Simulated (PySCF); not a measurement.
**C2H5GeSi (SMILES [SiH2]C#[C][GeH3]): UCCSD(T)/cc-pVDZ**

Aim: the vertical ionisation energy of C2H5GeSi at UCCSD(T)/cc-pVDZ, from 2 runs. Input form: a Python script.

The calculation is run with PySCF 2.14.0.

1 further run of the same task is left out (set aside as unsound or not needed).

**1. The structure to begin with**

C2H5GeSi has 9 atoms, charge 0, and is taken as a doublet. As SMILES, `[SiH2]C#[C][GeH3]`. The coordinates come from a PBE0-D4/def2-TZVP relaxation.

Bond lengths: Si1–C2 1.801 Å, C2–C3 1.218 Å, C3–Ge4 1.901 Å, Si1–H5 1.484 Å, Si1–H6 1.484 Å, Ge4–H7 1.533 Å, Ge4–H8 1.533 Å, Ge4–H9 1.533 Å. Some angles: Si1–C2–C3 174.7°, C2–C3–Ge4 179.2°, C2–Si1–H5 111.7°, C2–Si1–H6 111.7°, C3–Ge4–H7 108.6°, C3–Ge4–H8 108.5°, C3–Ge4–H9 108.5°, H5–Si1–H6 112.4°, H7–Ge4–H8 110.3°, H7–Ge4–H9 110.3°.

**2. The energy at UCCSD(T)/cc-pVDZ**

input.py reads:

```python
from pyscf import gto, cc

system = gto.Mole()
system.atom = '''
Si   0.082100   2.336500  -1.455900
C    0.032400   0.807000  -0.505500
C    0.108500  -0.236500   0.118500
Ge   0.202100  -1.863500   1.097100
H   -0.734500   2.241800  -2.691100
H   -0.281900   3.510600  -0.624700
H    1.629300  -2.414600   0.994600
H   -0.796600  -2.855500   0.490500
H   -0.152800  -1.572100   2.559500
'''
system.spin = 1
system.basis = 'cc-pvdz'
system.max_memory = 1860
system.verbose = 3
system.build()

mf = system.UHF()
mf.conv_tol = 1e-10
mf.kernel()
if not mf.converged:
    mf = mf.newton().run(mf.mo_coeff, mf.mo_occ)

mycc = cc.CCSD(mf, frozen=16)
mycc.kernel()
e_t = mycc.ccsd_t()
etot = mycc.e_tot + e_t
print('Final energy', etot)
```

On the command line:

```sh
OMP_NUM_THREADS=1 python input.py
```

Standard output:

```text
converged SCF energy = -2442.82389482111  <S^2> = 0.8777833  2S+1 = 2.1239428
E(UCCSD) = -2443.319807041099  E_corr = -0.4959122199881281
UCCSD(T) correction = -0.0196626157230771
Final energy -2443.3394696568216
```

It took 3.6 min on 1 thread of Intel Xeon 6975P-C (Granite Rapids), shared host; peak memory 2 GiB.

**3. The singlet cation, same level**

input.xyz reads:

```xyz
9

Si     0.082100     2.336500    -1.455900
C      0.032400     0.807000    -0.505500
C      0.108500    -0.236500     0.118500
Ge     0.202100    -1.863500     1.097100
H     -0.734500     2.241800    -2.691100
H     -0.281900     3.510600    -0.624700
H      1.629300    -2.414600     0.994600
H     -0.796600    -2.855500     0.490500
H     -0.152800    -1.572100     2.559500
```

job.py reads:

```python
from pyscf import gto, cc

system = gto.M(
    atom='input.xyz',
    max_memory=1860,
    verbose=3,
    charge=1,
    basis='cc-pvdz',
)

mf = system.RHF()
mf.conv_tol = 1e-10
mf.kernel()
if not mf.converged:
    mf = mf.newton().run(mf.mo_coeff, mf.mo_occ)

mycc = cc.CCSD(mf, frozen=16)
mycc.kernel()
e_t = mycc.ccsd_t()
energy = mycc.e_tot + e_t
print('Final energy', energy)
```

On the command line:

```sh
OMP_NUM_THREADS=1 python job.py
```

Standard output:

```text
converged SCF energy = -2442.53700318248
E(CCSD) = -2443.027948718377  E_corr = -0.4909455358981105
CCSD(T) correction = -0.0217929680380615
Final energy -2443.0497416864146
```

Wall time 37 s (1 thread of Intel Xeon 6975P-C (Granite Rapids), shared host); peak memory 0.53 GiB.

**4. What came out**

At UCCSD(T)/cc-pVDZ, 16 core orbitals frozen:

```
                                                                    quantity           value
                                              doublet C2H5GeSi: total energy  -2443.33947 Eh
                      doublet C2H5GeSi: dipole moment (Hartree–Fock density)          0.58 D
doublet C2H5GeSi: HOMO energy (Hartree–Fock orbitals) (highest over α and β)        -8.80 eV
 doublet C2H5GeSi: LUMO energy (Hartree–Fock orbitals) (lowest over α and β)         1.18 eV
              doublet C2H5GeSi: correlation energy (16 core orbitals frozen)      -515.6 mEh
                                            doublet C2H5GeSi: (T) correction      -19.66 mEh
                         doublet C2H5GeSi: ⟨S²⟩ of the reference determinant           0.878
                                             doublet C2H5GeSi: T1 diagnostic           0.024
                                                singlet cation: total energy  -2443.04974 Eh
                         singlet cation: HOMO energy (Hartree–Fock orbitals)       -15.79 eV
                         singlet cation: LUMO energy (Hartree–Fock orbitals)        -6.75 eV
                       singlet cation: HOMO–LUMO gap (Hartree–Fock orbitals)         9.04 eV
                singlet cation: correlation energy (16 core orbitals frozen)      -512.7 mEh
                                              singlet cation: (T) correction      -21.79 mEh
                                               singlet cation: T1 diagnostic           0.014
                          vertical ionisation energy (to the singlet cation)        7.884 eV
```

In words: Removing an electron at fixed nuclei costs 7.88 eV (182 kcal/mol). Only the singlet of the ionised species was computed; a triplet could lie lower. ⟨S²⟩ (doublet C2H5GeSi) is 0.88 where a pure doublet has 0.75: the reference is spin-contaminated. The triples (doublet C2H5GeSi) make up 3.8 % of the correlation energy. The triples (singlet cation) make up 4.3 % of the correlation energy.
